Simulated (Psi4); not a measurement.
# Li2F2 ((LiF)2 ring) at SVWN5/def2-TZVP

Aim: the vertical ionisation energy of Li2F2 ((LiF)2 ring) at SVWN5/def2-TZVP, from 2 runs. The job is set up through a Python script.

The calculation is run with Psi4 1.11.

2 further runs of the same task are left out: 1 that didn't finish, 1 set aside as unsound or not needed.

## (1) The system as given

The species is Li2F2 (4 atoms), meant as a singlet with charge 0. The shape comes from GFN2-xTB, which is rough for such elements, and wasn't checked as a minimum.

Bond lengths: Li1–F2 1.697 Å, F2–Li3 1.701 Å, Li1–F4 1.699 Å, Li3–F4 1.698 Å. Angles: Li1–F2–Li3 84.9°, F2–Li1–F4 95.2°, F2–Li3–F4 95.1°, Li1–F4–Li3 84.9°.

## (2) Energy and gradient at SVWN5/def2-TZVP

File f2li2.py:

```python
import psi4

psi4.set_memory('1600 MB')
psi4.set_num_threads(1)
psi4.core.set_output_file('psi4.out', False)

m = psi4.geometry("""
Li
F 1 1.697151
Li 2 1.70057 1 84.86288
F 3 1.697507 2 95.08216 1 0.04102
symmetry c1
""")

options = {'basis': 'def2-TZVP', 'reference': 'rks', 'puream': True, 'e_convergence': 1e-09, 'd_convergence': 1e-08, 'scf_type': 'pk', 'dft_radial_points': 99, 'dft_spherical_points': 590}
psi4.set_options(options)

result, w = psi4.gradient("scf", dft_functional={"name": "SVWN5", "x_functionals": {"LDA_X": {}}, "c_functionals": {"LDA_C_VWN": {}}}, return_wfn=True)
print('gradient / Eh bohr^-1')
print(result.np.round(6))
print(f'energy = {w.energy():.10f} Eh')
for k, v in sorted(psi4.core.scalar_variables().items()):
    print(f'{k:45s} {v:18.10f}')
```

Launch:

```sh
$ python f2li2.py
```

psi4.out:

```text
[...]
  Running in c1 symmetry.
[...]
  Nuclear repulsion =   52.822154602924428
[...]
  Multiplicity = 1
[...]
  Nalpha       = 12
  Nbeta        = 12
[...]
    Number of basis functions: 90
[...]
   @RKS iter   1:  -213.22667559209688   -4.87857e-01   1.01060e-02 ADIIS/DIIS
[...]
   @RKS iter  10:  -213.49138865730157   -1.26192e-11   2.36527e-09 DIIS
[...]
    Orbital Energies [Eh]
    ---------------------
    Doubly Occupied:
       1A    -23.967270     2A    -23.967184     3A     -1.788629
       4A     -1.785570     5A     -0.937201     6A     -0.930317
       7A     -0.299943     8A     -0.290423     9A     -0.280664
      10A     -0.279529    11A     -0.257666    12A     -0.249929
[...]
  @RKS Final Energy:  -213.49138865730157
   => Energetics <=
    Nuclear Repulsion Energy =             52.8221546029244280
    One-Electron Energy =                -406.6886400169466924
    Two-Electron Energy =                 163.6367761244802068
    DFT Exchange-Correlation Energy =     -23.2616793677595517
    Empirical Dispersion Energy =           0.0000000000000000
    VV10 Nonlocal Energy =                  0.0000000000000000
    Total Energy =                       -213.4913886573015702
[...]
 Multipole Moments:
 ------------------------------------------------------------------------------------
     Multipole            Electronic (a.u.)      Nuclear  (a.u.)        Total (a.u.)
 ------------------------------------------------------------------------------------
 L = 1.  Multiply by 2.5417464519 to convert [e a0] to [Debye]
 Dipole X            :         -0.0022223            0.0005407           -0.0016816
 Dipole Y            :         -0.0033823            0.0007273           -0.0026550
 Dipole Z            :          0.0007714           -0.0001585            0.0006129
 Magnitude           :                                                    0.0032019
[...]
  -Total Gradient:
     Atom            X                  Y                   Z
    ------   -----------------  -----------------  -----------------
       1       -0.000017354638     0.003229786937    -0.002750582551
       2        0.000019986967    -0.004541390899    -0.005409477398
       3       -0.000017231681    -0.003472438384     0.002782244188
       4        0.000013026198     0.004781984704     0.005380030836
[...]
```

Standard output:

```text
gradient / Eh bohr^-1
[[-1.700e-05  3.230e-03 -2.751e-03]
 [ 2.000e-05 -4.541e-03 -5.409e-03]
 [-1.700e-05 -3.472e-03  2.782e-03]
 [ 1.300e-05  4.782e-03  5.380e-03]]
energy = -213.4913886573 Eh
CURRENT ENERGY                                   -213.4913886573
CURRENT REFERENCE ENERGY                         -213.4913886573
DD SOLVATION ENERGY                                 0.0000000000
DFT FUNCTIONAL TOTAL ENERGY                      -213.4913886573
DFT TOTAL ENERGY                                 -213.4913886573
DFT VV10 ENERGY                                     0.0000000000
DFT XC ENERGY                                     -23.2616793678
GRID ELECTRONS ALPHA                               12.0000009849
GRID ELECTRONS BETA                                12.0000009849
GRID ELECTRONS TOTAL                               24.0000019699
NUCLEAR REPULSION ENERGY                           52.8221546029
ONE-ELECTRON ENERGY                              -406.6886400169
PCM POLARIZATION ENERGY                             0.0000000000
PE ENERGY                                           0.0000000000
SCF ITERATION ENERGY                             -213.4913886573
SCF ITERATIONS                                     10.0000000000
SCF TOTAL ENERGY                                 -213.4913886573
TWO-ELECTRON ENERGY                               163.6367761245
XC GRID RADIAL POINTS                              99.0000000000
XC GRID SPHERICAL POINTS                          590.0000000000
XC GRID TOTAL POINTS                           223424.0000000000
```

Wall time 16 s (1 thread of Intel Xeon Platinum 8259CL at 2.50GHz (Skylake/Cascade Lake), shared host); peak memory 0.44 GiB.

## (3) The doublet cation at the same level

File f2li2.xyz:

```xyz
4
F2Li2
Li     0.729080     0.639270     0.610580
F      0.170410     0.752760    -0.987960
Li    -0.729130    -0.640270    -0.610820
F     -0.170350    -0.751760     0.988200
```

File job.py:

```python
import psi4

psi4.set_memory('1600 MB')
psi4.set_num_threads(1)
psi4.core.set_output_file('psi4.out', False)

with open('f2li2.xyz') as f:
    atoms = ''.join(f.readlines()[2:])
m = psi4.geometry('1 2\n' + atoms + 'symmetry c1\nno_reorient\nno_com')

psi4.set_options({
    'basis': 'def2-TZVP',
    'reference': 'uks',
    'puream': True,
    'e_convergence': 1e-09,
    'd_convergence': 1e-08,
    'scf_type': 'pk',
    'dft_radial_points': 99,
    'dft_spherical_points': 590,
    'maxiter': 200,
})

E, wfn = psi4.gradient("scf", dft_functional={"name": "SVWN5", "x_functionals": {"LDA_X": {}}, "c_functionals": {"LDA_C_VWN": {}}}, molecule=m, return_wfn=True)
psi4.oeprop(wfn, "MAYER_INDICES", "QUADRUPOLE", "MULLIKEN_CHARGES")
print('gradient / Eh bohr^-1')
print(E.np.round(6))
print(f'energy = {wfn.energy():.10f} Eh')
```

Launch:

```sh
$ python job.py
```

psi4.out:

```text
[...]
  Running in c1 symmetry.
[...]
  Nuclear repulsion =   52.822149332621052
[...]
  Multiplicity = 2
[...]
  Nalpha       = 12
  Nbeta        = 11
[...]
    Number of basis functions: 90
[...]
   @UKS iter   1:  -213.01168898090083   -2.72870e-01   4.90474e-03 DIIS/ADIIS
[...]
   @UKS iter  20:  -213.07176241648494   -2.21689e-12   8.69600e-09 DIIS
[...]
   @S^2 Observed:                7.519021791E-01
[...]
  @UKS Final Energy:  -213.07176241648494
   => Energetics <=
    Nuclear Repulsion Energy =             52.8221493326210521
    One-Electron Energy =                -398.3001159899823733
    Two-Electron Energy =                 155.2770916038783753
    DFT Exchange-Correlation Energy =     -22.8708873630019838
    Empirical Dispersion Energy =           0.0000000000000000
    VV10 Nonlocal Energy =                  0.0000000000000000
    Total Energy =                       -213.0717624164849440
[...]
  -Total Gradient:
     Atom            X                  Y                   Z
    ------   -----------------  -----------------  -----------------
       1       -0.028062950259    -0.024467513460    -0.023648129541
       2        0.001552392547     0.005899034430    -0.007365157155
       3        0.027846652061     0.024345542888     0.023643047482
       4       -0.001336863252    -0.005779648029     0.007367869445
[...]
 Multipole Moments:
 ------------------------------------------------------------------------------------
     Multipole            Electronic (a.u.)      Nuclear  (a.u.)        Total (a.u.)
 ------------------------------------------------------------------------------------
 L = 1.  Multiply by 2.5417464519 to convert [e a0] to [Debye]
 Dipole X            :         -0.0007010            0.0007370            0.0000360
 Dipole Y            :         -0.0134296            0.0113384           -0.0020912
 Dipole Z            :         -0.0040178            0.0027212           -0.0012965
 Magnitude           :                                                    0.0024608
 L = 2.  Multiply by 1.3450342976 to convert [e a0^2] to [Debye ang]
 Quadrupole XX       :        -18.7920666           13.2561241           -5.5359425
 Quadrupole XY       :        -15.2018574           18.2332087            3.0313513
[...]
  Mulliken Charges: (a.u.)
   Center  Symbol    Alpha    Beta     Spin     Total
       1    LI     1.07062  1.07308 -0.00247  0.85630
       2     F     4.92947  4.42678  0.50268 -0.35625
       3    LI     1.07052  1.07299 -0.00247  0.85648
       4     F     4.92939  4.42714  0.50225 -0.35653
   Total alpha = 12.00000, Total beta = 11.00000, Total charge =  1.00000
  Mayer Bond Indices:
  Total Bond Index:
  Irrep: 1 Size: 4 x 4
[...]
```

The script printed:

```text
gradient / Eh bohr^-1
[[-0.028063 -0.024468 -0.023648]
 [ 0.001552  0.005899 -0.007365]
 [ 0.027847  0.024346  0.023643]
 [-0.001337 -0.00578   0.007368]]
energy = -213.0717624165 Eh
```

Wall time 21 s (1 thread of Intel Xeon Platinum 8259CL at 2.50GHz (Skylake/Cascade Lake), shared host); peak memory 0.44 GiB.

## (4) Outcome

Level: SVWN5/def2-TZVP.

| quantity | value |
| --- | --- |
| singlet Li2F2: total energy | -213.49139 Eh |
| singlet Li2F2: dipole moment | 0.01 D |
| singlet Li2F2: HOMO energy | -6.80 eV |
| singlet Li2F2: LUMO energy | -0.77 eV |
| singlet Li2F2: HOMO–LUMO gap | 6.03 eV |
| singlet Li2F2: largest force on an atom | 0.370 eV/Å |
| doublet cation: total energy | -213.07176 Eh |
| doublet cation: HOMO energy (highest over α and β) | -16.17 eV |
| doublet cation: LUMO energy (lowest over α and β) | -16.17 eV |
| doublet cation: ⟨S²⟩ | 0.752 |
| doublet cation: largest force on an atom | 2.268 eV/Å |
| vertical ionisation energy (to the doublet cation) | 11.419 eV |

What this shows: The vertical ionisation energy comes to 11.42 eV (1102 kJ/mol). The largest force (singlet Li2F2) is 0.37 eV/Å: the shape isn't a stationary point for this species at this level. The negative HOMO energy of the first species, 6.80 eV, lies 4.62 eV below that difference.
